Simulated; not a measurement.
# MnAl6: a trial structure relaxed, part 2 of 3

Where does MnAl6 go from the start given, CaB6 type (Pm-3m, No. 221)?

DFT PBE, scalar-relativistic, plane waves, PAW.

### 4 Relaxing cell and atoms

Contents of input.yaml:

```yaml
crystal:
  lattice:
    - [6.2225688804, 0.0, 0.0]
    - [0.0, 6.2225688804, 0.0]
    - [0.0, 0.0, 6.2225688804]
  atoms:
    - { symbol: Mn, position: [0.0, 0.0, 0.0], spin: 5.97 }
    - { symbol: Al, position: [0.5, 0.5, 0.1986721916] }
    - { symbol: Al, position: [0.5, 0.5, 0.8013278084] }
    - { symbol: Al, position: [0.1986721916, 0.5, 0.5] }
    - { symbol: Al, position: [0.8013278084, 0.5, 0.5] }
    - { symbol: Al, position: [0.5, 0.1986721916, 0.5] }
    - { symbol: Al, position: [0.5, 0.8013278084, 0.5] }
basis:
  ecutwfc: 420
kpoints:
  mp_grid: { grid: [6, 6, 6] }
hamiltonian:
  xc: pbe
scf:
  occupations: { method: gaussian, width: 0.1 }
output:
  forces: true
  stress: true
  eigenvalues: true
  populations: true
  write_density: true
  write_potential: true
  elf: true
  volumetric_format: npy
magnetization:
  spin_polarized: true
relax:
  adjacent_minimum: "off"
  f_tol: 0.01
  max_steps: 80
  cell: { stress_tol: 0.05 }
```

Command:

```
dft run input.yaml --threads 1 --pin off --max-ram 2560MiB --backend cpu --events-out ev --progress --plain --runs-dir out
```

The program printed:

```text
Warning: where an SCF of this run starts from atoms to list the orders of its open shells, Mn (site 0, from 0) starts with 5.00 μB on its 3d shell, in the place of the 5.97 μB that the deck gives it: its open shells can hold no more by Hund's first rule. To start from spheres of the given moment, type scf.initial_density.shell_occupations: []
Warning: RAYON_NUM_THREADS=1 ignored (pool sized by the plan → 1); use --threads N
Engine: dft, x86_64-unknown-linux-gnu
Pseudopotentials: kind: paw
Pseudopotential: Mn, paw, valence charge 15, recommended cutoff 420 eV (normal), Mn.paw
Pseudopotential: Al, paw, valence charge 3, recommended cutoff 420 eV (normal), Al.paw
Functional definition: PBE
  parameter kappa = 0.804
  parameter beta = 0.06672455060314922
  exchange = pbe_x(kappa = kappa, mu = beta*pi^2/3)
  correlation = pbe_c(beta = beta)
Crystal: 7 atoms, lattice volume = 240.940 Å³
Basis set: ecut = 420 eV, 4729 PW (Γ), exchange–correlation on 90×90×90 points (8 copies of the dense FFT grid, shifted against one another)
Bands: 27, of which v1, the nominal top of the filled ones, is band 17 counted from 1 (16 counted from 0)
Symmetry: 48 space group operations
Space group: Pm-3m (ITA 221), of the structure as read, at distance tolerance 6.2e-5 Å
Magnetic group: BNS 221.92 (UNI 1594), of the structure as read, at distance tolerance 6.2e-5 Å
k-points: 20 of 216
Non-local potential: Mn, projectors of the file, l = 0: 3, l = 1: 2, l = 2: 3, l = 3: 1
Non-local potential: Al, projectors of the file, l = 0: 2, l = 1: 2, l = 2: 1
PAW form: soft (Blöchl's): semilocal exchange-correlation on the pseudo side does not see the compensation charge
PAW one-centre angular grid: Mn, 590 points (default); XC on 64 Gauss nodes
PAW one-centre angular grid: Al, 110 points (default); XC on 64 Gauss nodes
Starting moments: Σ|m| = 5.97 μB on 1 of 7 sites
Initial wavefunctions: pseudopotential atomic-orbital guess
Functional: x = pbe(κ = 0.804, μ = 0.2195149727645171), c = pbe(β = 0.06672455060314922)
SCF iter   1: F=—  HF=-7119.617844 eV  |F-HF|=—  |Δ(HF+E_count)|=         —  Δρ=1.83e-2 (↑1.83e-2 ↓1.76e-2)  dr2=1.36e1  dr2_m=3.79e-2  M=5.053 μB ∫|m|=5.201 μB  β_m=0.30  ethr=3.10e-3  ⟨swp⟩=7.1  Hψ=5658  notcnv=0
Mixer restart at iter 1: flushing history
preconditioner: auto → Kerker (q_TF=auto, 1.959 Å⁻¹)  [metal: Δε(μ)=0.087 eV  Ē_g=5.657 eV  σ=0.100 eV  W_gap=0.39  n_scr=26 (ndim 8)  ℏωp=12.0 eV  f_vac=0.000  D(μ)=1.24/eV (n_scr^D=0)]
spin=Collinear: Kerker preconditioning applied to the charge; magnetization (m = ρ↑ − ρ↓) channel mixes plain (no charge-response kernel on spin).
SCF iter   2: F=—  HF=-7118.283652 eV  |F-HF|=—  |Δ(HF+E_count)|=    1.33e0  Δρ=1.36e-2 (↑1.32e-2 ↓1.36e-2)  dr2=7.58e0  dr2_m=2.25e-2  M=5.214 μB ∫|m|=5.417 μB  β_m=0.65  ethr=3.10e-3  ⟨swp⟩=2.2  Hψ=1680  notcnv=0  defer=120
SCF iter   3: F=—  HF=-7116.777478 eV  |F-HF|=—  |Δ(HF+E_count)|=    1.51e0  Δρ=2.83e-3 (↑2.75e-3 ↓2.83e-3)  dr2=6.91e-2  dr2_m=1.04e-2  M=5.661 μB ∫|m|=5.663 μB  β_m=0.81  ethr=3.10e-3  ⟨swp⟩=3.7  Hψ=2167  notcnv=0  defer=132
SCF iter   4: F=—  HF=-7116.837032 eV  |F-HF|=—  |Δ(HF+E_count)|=         —  Δρ=1.87e-3 (↑1.50e-3 ↓1.87e-3)  dr2=1.85e-2  dr2_m=4.52e-3  M=5.721 μB ∫|m|=5.721 μB  β_m=0.81  ethr=2.10e-4  ⟨swp⟩=2.6  Hψ=2031  notcnv=0  defer=141
Mixer restart at iter 4: flushing history
SCF iter   5: F=—  HF=-7116.855191 eV  |F-HF|=—  |Δ(HF+E_count)|=   1.82e-2  Δρ=1.23e-3 (↑1.03e-3 ↓1.23e-3)  dr2=8.06e-3  dr2_m=2.09e-3  M=5.737 μB ∫|m|=5.738 μB  β_m=0.61  ethr=5.62e-5  ⟨swp⟩=2.0  Hψ=1370  notcnv=0  defer=150
SCF iter   6: F=—  HF=-7116.866511 eV  |F-HF|=—  |Δ(HF+E_count)|=   1.13e-2  Δρ=4.00e-4 (↑3.04e-4 ↓4.00e-4)  dr2=1.38e-3  dr2_m=1.81e-4  M=5.751 μB ∫|m|=5.752 μB  β_m=0.95  ethr=2.44e-5  ⟨swp⟩=2.1  Hψ=1613  notcnv=0  defer=156
SCF iter   7: F=—  HF=-7116.868464 eV  |F-HF|=—  |Δ(HF+E_count)|=   1.95e-3  Δρ=1.12e-4 (↑1.12e-4 ↓8.94e-5)  dr2=1.99e-4  dr2_m=2.84e-6  M=5.752 μB ∫|m|=5.753 μB  β_m=0.98  ethr=4.19e-6  ⟨swp⟩=2.0  Hψ=1701  notcnv=0  defer=156
SCF iter   8: F=—  HF=-7116.868570 eV  |F-HF|=—  |Δ(HF+E_count)|=   1.06e-4  Δρ=1.67e-4 (↑1.67e-4 ↓5.45e-5)  dr2=7.47e-5  dr2_m=7.95e-6  M=5.750 μB ∫|m|=5.751 μB  β_m=0.80  ethr=6.03e-7  ⟨swp⟩=2.0  Hψ=1728  notcnv=0  defer=156
SCF iter   9: F=—  HF=-7116.868533 eV  |F-HF|=—  |Δ(HF+E_count)|=   3.65e-5  Δρ=1.91e-5 (↑1.84e-5 ↓1.91e-5)  dr2=3.65e-6  dr2_m=2.15e-7  M=5.750 μB ∫|m|=5.750 μB  β_m=0.90  ethr=2.26e-7  ⟨swp⟩=2.0  Hψ=1681  notcnv=0  defer=156
SCF iter  10: F=—  HF=-7116.868539 eV  |F-HF|=—  |Δ(HF+E_count)|=   5.76e-6  Δρ=8.03e-6 (↑7.59e-6 ↓8.03e-6)  dr2=1.32e-6  dr2_m=3.74e-8  M=5.749 μB ∫|m|=5.750 μB  β_m=0.95  ethr=1.10e-8  ⟨swp⟩=2.1  Hψ=1523  notcnv=0  defer=156
SCF iter  11: F=—  HF=-7116.868541 eV  |F-HF|=—  |Δ(HF+E_count)|=   1.84e-6  Δρ=4.07e-6 (↑3.38e-6 ↓4.07e-6)  dr2=1.43e-7  dr2_m=1.74e-8  M=5.749 μB ∫|m|=5.749 μB  β_m=0.98  ethr=4.01e-9  ⟨swp⟩=2.0  Hψ=1431  notcnv=0  defer=156
SCF iter  12: F=—  HF=-7116.868542 eV  |F-HF|=—  |Δ(HF+E_count)|=   4.74e-7  Δρ=1.36e-6 (↑7.78e-7 ↓1.36e-6)  dr2=9.17e-9  dr2_m=1.80e-9  M=5.749 μB ∫|m|=5.749 μB  β_m=0.99  ethr=4.32e-10  ⟨swp⟩=2.2  Hψ=1597  notcnv=0  defer=156
SCF iter  13: F=-7116.868542 eV  HF=-7116.868542 eV  |F-HF|=3.60e-8  |Δ(HF+E_count)|=   2.25e-8  Δρ=3.22e-6 (↑3.96e-7 ↓3.22e-6)  dr2=4.13e-8  dr2_m=5.67e-9  M=5.749 μB ∫|m|=5.749 μB  ethr=2.78e-11  ⟨swp⟩=13.5  Hψ=7761  notcnv=0
SCF 1 converged in 13 iterations: F = -7116.868542 eV  dr2 = 4.13e-8
relax step   1: F+E_penalty+E_count = -7116.86854153 eV  Δ(F+E_penalty+E_count) = +0.000e0 eV  max|allowed force component| = 4.201e-2 eV/Å  Δτ_max = 0.0000 Å  P = +0.091 GPa  Ω = 240.940 Å³  (13 SCF iters, dr2 threshold 1.00e-7 eV, accepted)
[... 15 lines left out ...]
relax step   2: F+E_penalty+E_count = -7116.86879027 eV  Δ(F+E_penalty+E_count) = -2.487e-4 eV  max|allowed force component| = 5.381e-3 eV/Å  Δτ_max = 0.0016 Å  P = +0.021 GPa  Ω = 241.376 Å³  energy of the carried Pulay correction = -8.007e-5 eV  (7 SCF iters, dr2 threshold 1.10e-7 eV, accepted)
[... 13 lines left out ...]
relax step   3: F+E_penalty+E_count = -7116.86889139 eV  Δ(F+E_penalty+E_count) = -1.011e-4 eV  max|allowed force component| = 5.351e-3 eV/Å  Δτ_max = 0.0000 Å  P = +0.021 GPa  Ω = 241.376 Å³  stress off target by 2.11e-2 GPa  SCF on the basis re-selected at this cell (its energy is not comparable with the rows above)  (7 SCF iters)
basis re-selected at this cell: Δ(F+E_penalty+E_count) = -1.011e-4 eV, ΔP = +0.001 GPa vs the last step (what re-selecting the basis moved, of the pressure what is left beyond the Pulay correction that the steps carried, after the strain that the cell walked since its last selection, with what the two solves' SCF thresholds leave and, on support functions, any second-order correction that the steps lacked; it is no measure of the basis error at this ecutwfc). This SCF's stress stands 2.11e-2 GPa from its target on what of the cell is left free (relax.cell.stress_tol is 5.00e-2 GPa) and its largest allowed force component is 5.35e-3 eV/Å (relax.f_tol is 1.00e-2 eV/Å): within both
SCF converged after 7 iterations
Magnetization: 5.7483 μB (19.3741 up, 13.6259 down)
Absolute magnetization: 5.7488 μB (∫|ρ↑−ρ↓|, with the PAW one-centre terms)
Spin contamination: 0.1395 ħ² per cell (⟨S²⟩ above its minimum at these occupations)
Per-site moments (μB) at R_I (Å): [(5.422484239947411, 1.8862446300869045), (0.01636287803807922, 1.0191930707052184), (0.01636287803807924, 1.0191930707052184), (0.016362878038079183, 1.0191930707052184), (0.016362878038079145, 1.0191930707052184), (0.016362878038079176, 1.0191930707052184), (0.016362878038079162, 1.0191930707052184)]
Free energy (F): -7116.868891 eV
Harris-Foulkes:  -7116.868891 eV  (|F-HF|=2.00e-11)
Internal energy: -7116.844197 eV  (E = F + TS)
E sigma→0 (E₀):  -7116.856544 eV
Entropy (-TS):   -0.024695 eV (-3.528 meV/atom)
Fermi energy:    1.901430 eV
--- Per-component energies (eV) ---
  E_band       = -474.970985
  E_kinetic    = 417.460963
  E_local      = -3516.984324  (includes V_loc(G=0)·N_el)
  E_nonlocal   = 320.679715
  E_hartree    = 1467.890332
  E_xc         = -336.782781
  E_vxc        = -298.453823  (∫ρ·V_xc dr)
  E_paw        = -4112.907086  (= ΣΔE_a)
  E_vpaw       = -333.453827  (= ΣTr[D̂ρ^β])
  E_aug_tail   = -0.000023  (compensation charges beyond the density's cutoff)
  E_ewald      = -1356.200992
  E_smearing   = -0.024695  (= −TS)
  E_closure    = 0.000000  (closes the sum)
  Σ components = -7116.868891   (vs F -7116.868891, Δ=0.00e0)
--- Forces (eV/Å), atoms counted from 1 ---
  atom   1  Mn     0.00000000     0.00000000     0.00000000
  atom   2  Al     0.00000000    -0.00000000     0.00535133
  atom   3  Al    -0.00000000     0.00000000    -0.00535133
  atom   4  Al     0.00535133    -0.00000000     0.00000000
  atom   5  Al    -0.00535133     0.00000000    -0.00000000
  atom   6  Al     0.00000000     0.00535133     0.00000000
  atom   7  Al    -0.00000000    -0.00535133    -0.00000000
  max |Σ_I F_I| component: 7.23e-18 eV/Å
--- Stress (GPa, compression-positive) ---
        0.021095      -0.000000       0.000000
        0.000000       0.021095      -0.000000
       -0.000000      -0.000000       0.021095
  P = ⅓ Tr σ = 0.0211 GPa (0.211 kbar)
--- Band table (eV; the first three rows and the last of 40) ---
  k-point 0 ↑: bands = ["-81.2439", "-49.9846", "-49.9846", "-49.9846", "-6.4004", "-2.2461", "-2.2461", "-2.1664", "-2.1664", "-2.1664", "-1.8913", "-1.8913", "-1.8913", "-1.7067", "-1.7067", "-1.1198", "0.9131", "2.4342", "2.4342", "2.4342", "3.8347", "3.8347", "3.8347", "3.8967", "3.8967", "3.8967", "6.3488"]
[... 3 lines left out ...]
--- Relaxed structure (2 steps of the walk, 2 accepted, 1 SCFs on fresh bases) ---
  F+E_penalty+E_count = -7116.86889139 eV   max|allowed force component| = 5.351e-3 eV/Å   (the final SCF, on the basis selected at the relaxed cell)
  cell:  # Å, volume = 241.3763 Å³
    - [6.22632126100063, -4.413589455887416e-35, 2.407412430484045e-35]
    - [-4.413589455887416e-35, 6.22632126100063, 4.012354050806741e-36]
    - [2.407412430484045e-35, 4.012354050806741e-36, 6.22632126100063]
  atoms:
    - { symbol: Mn, position: [2.9869212079657366e-20, 1.4934606039828677e-20, 4.978202013276226e-21] }
    - { symbol: Al, position: [0.5, 0.5, 0.19841339507916925] }
    - { symbol: Al, position: [0.5, 0.5, 0.8015866049208307] }
    - { symbol: Al, position: [0.19841339507916925, 0.5, 0.5] }
    - { symbol: Al, position: [0.8015866049208307, 0.5, 0.5] }
    - { symbol: Al, position: [0.5, 0.19841339507916925, 0.5] }
    - { symbol: Al, position: [0.5, 0.8015866049208307, 0.5] }
--- Löwdin populations: 7 sites ---
  site symbol       q [e]    m [muB]
     0     Mn     14.2776     5.5282
     1     Al      3.0881     0.0329
     2     Al      3.0881     0.0329
     3     Al      3.0881     0.0329
     4     Al      3.0881     0.0329
     5     Al      3.0881     0.0329
     6     Al      3.0881     0.0329
  spilling = 0.005863 (of n_electrons = 33.000000)
```

Wall time 33 s (1 thread of Intel Xeon 6975P-C (Granite Rapids), shared host); peak memory 0.66 GiB.

Relaxation path:

```csv
step,energy from step 1 (eV/cell),largest force component (eV/Å),pressure (GPa),volume (Å³)
1,0.0000,0.0420,0.09,240.94
2,-0.0002,0.0054,0.02,241.38
3,-0.0003,0.0054,0.02,241.38
```

Step 1 is the start. Step 3 repeats the geometry before it on a plane-wave basis chosen anew for that cell, so its energy need not be comparable with the rows above.

|  | before | after | change |
| --- | --- | --- | --- |
| a (Å) | 6.223 | 6.226 | +0.1 % |
| b (Å) | 6.223 | 6.226 | +0.1 % |
| c (Å) | 6.223 | 6.226 | +0.1 % |
| volume (Å³/atom) | 34.42 | 34.48 | +0.2 % |
| shortest distance (Å) | 2.473 | 2.471 | -0.1 % |
| space group (0.01 Å) | Pm-3m | Pm-3m | same |

Forces and stress were held to the start's 48 operations: a distortion of lower symmetry was not tested.

By site:

| atom | moment in the atom's sphere (μB) | Löwdin electrons |
| --- | --- | --- |
| Mn1 | 5.42 | 14.28 |
| Al2 | 0.02 | 3.09 |
| Al3 | 0.02 | 3.09 |
| Al4 | 0.02 | 3.09 |
| Al5 | 0.02 | 3.09 |
| Al6 | 0.02 | 3.09 |
| Al7 | 0.02 | 3.09 |

The Löwdin counts miss 0.19 of the 33 electrons, which the atomic orbitals do not span, so they are no charges.

Density in a lattice plane of the grid's cell (edges 6.23 and 6.23 Å, at 0.500 of the third edge), which holds Al.

Ten even steps from ' ' (0.01 e/Å³) to '@' (0.38 e/Å³):
```
            ....--++##%%@@%%##++--....          
            ..::--==++++++++++==--::..          
            ..::--==--::::::--==--::..          
        ....::--====::......::====--::....      
  ........::--==++++--::..::--++++==--::........
::::::::::--==++****++==--==++****++==--::::::::
----------==++**********++**********++==--------
****++==----==******++++++++++******==----==++**
%%%%**--::..::==**++++======++++**==::..::--**%%
@@@@**::......--++++==------==++++--......::**@@
%%%%**--::..::==**++++======++++**==::..::--**%%
****++==----==******++++++++++******==----==++**
----------==++**********++**********++==--------
::::::::::--==++****++==--==++****++==--::::::::
  ........::--==++++--::..::--++++==--::........
        ....::--====::......::====--::....      
            ..::--==--::::::--==--::..          
            ..::--==++++++++++==--::..          
            ....--++##%%@@%%##++--....          
              ..--++##@@@@@@##++--..            
```
Columns run along the first of these edges and rows up along the second, over one cell in 24 and 20 even steps from the bottom left corner. Atoms in the plane (fractional): Al at (0.50, 0.20), Al at (0.50, 0.80), Al at (0.20, 0.50), Al at (0.80, 0.50).

ELF in the same plane.

Values, 12 rows by 12 columns:
```
0.02 0.03 0.10 0.34 0.68 0.83 0.77 0.83 0.68 0.34 0.10 0.03
0.08 0.10 0.21 0.44 0.54 0.10 0.25 0.10 0.54 0.44 0.21 0.10
0.37 0.34 0.44 0.67 0.75 0.22 0.15 0.22 0.75 0.67 0.44 0.34
0.80 0.68 0.54 0.75 0.80 0.63 0.32 0.63 0.80 0.75 0.54 0.68
0.95 0.83 0.10 0.22 0.63 0.47 0.31 0.47 0.63 0.22 0.10 0.83
0.96 0.77 0.25 0.15 0.32 0.31 0.22 0.31 0.32 0.15 0.25 0.77
0.95 0.83 0.10 0.22 0.63 0.47 0.31 0.47 0.63 0.22 0.10 0.83
0.80 0.68 0.54 0.75 0.80 0.63 0.32 0.63 0.80 0.75 0.54 0.68
0.37 0.34 0.44 0.67 0.75 0.22 0.15 0.22 0.75 0.67 0.44 0.34
0.08 0.10 0.21 0.44 0.54 0.10 0.25 0.10 0.54 0.44 0.21 0.10
0.02 0.03 0.10 0.34 0.68 0.83 0.77 0.83 0.68 0.34 0.10 0.03
0.01 0.02 0.08 0.37 0.80 0.95 0.96 0.95 0.80 0.37 0.08 0.02
```
Columns run along the first of these edges and rows up along the second, over one cell in 12 and 12 even steps from the bottom left corner. Atoms in the plane (fractional): Al at (0.50, 0.20), Al at (0.50, 0.80), Al at (0.20, 0.50), Al at (0.80, 0.50).

Both are smooth fields of the valence electrons: close to the nuclei they are not physical.

Spin density (up less down) in a lattice plane of the grid's cell (edges 6.23 and 6.23 Å, at 0.500 of the third edge), which holds Al.

Ten even steps from ' ' (0.00 e/Å³) to '@' (0.01 e/Å³):
```
..............::--++**%%%%%%**++--::............
..............::--==++++++++++==--::............
............::--====--::::::--====--::..........
..........::--==++++::......::++++==--::........
......::::--==**##**==::..::==**##**==--::::....
::::::::--++**##%%##++--::--++##%%##**++--::::::
------====++##%%%%##++--::--++##%%%%##++====----
****++==----++****++--::..::--++****++----==++**
%%%%**--....::--==--..      ..--==--::....--**%%
@@@@**::......::::::..      ..::::::......::**@@
%%%%**--....::--==--..      ..--==--::....--**%%
****++==----++****++--::..::--++****++----==++**
------====++##%%%%##++--::--++##%%%%##++====----
::::::::--++**##%%##++--::--++##%%##**++--::::::
......::::--==**##**==::..::==**##**==--::::....
..........::--==++++::......::++++==--::........
............::--====--::::::--====--::..........
..............::--==++++++++++==--::............
..............::--++**%%%%%%**++--::............
..............::--++##@@@@@@##++--::............
```
Columns run along the first of these edges and rows up along the second, over one cell in 24 and 20 even steps from the bottom left corner. Atoms in the plane (fractional): Al at (0.50, 0.20), Al at (0.50, 0.80), Al at (0.20, 0.50), Al at (0.80, 0.50).

Outside the cores ELF peaks at 0.99 on the Al–Al line, 1.0 Å from Al.

[end of part 2 of 3]
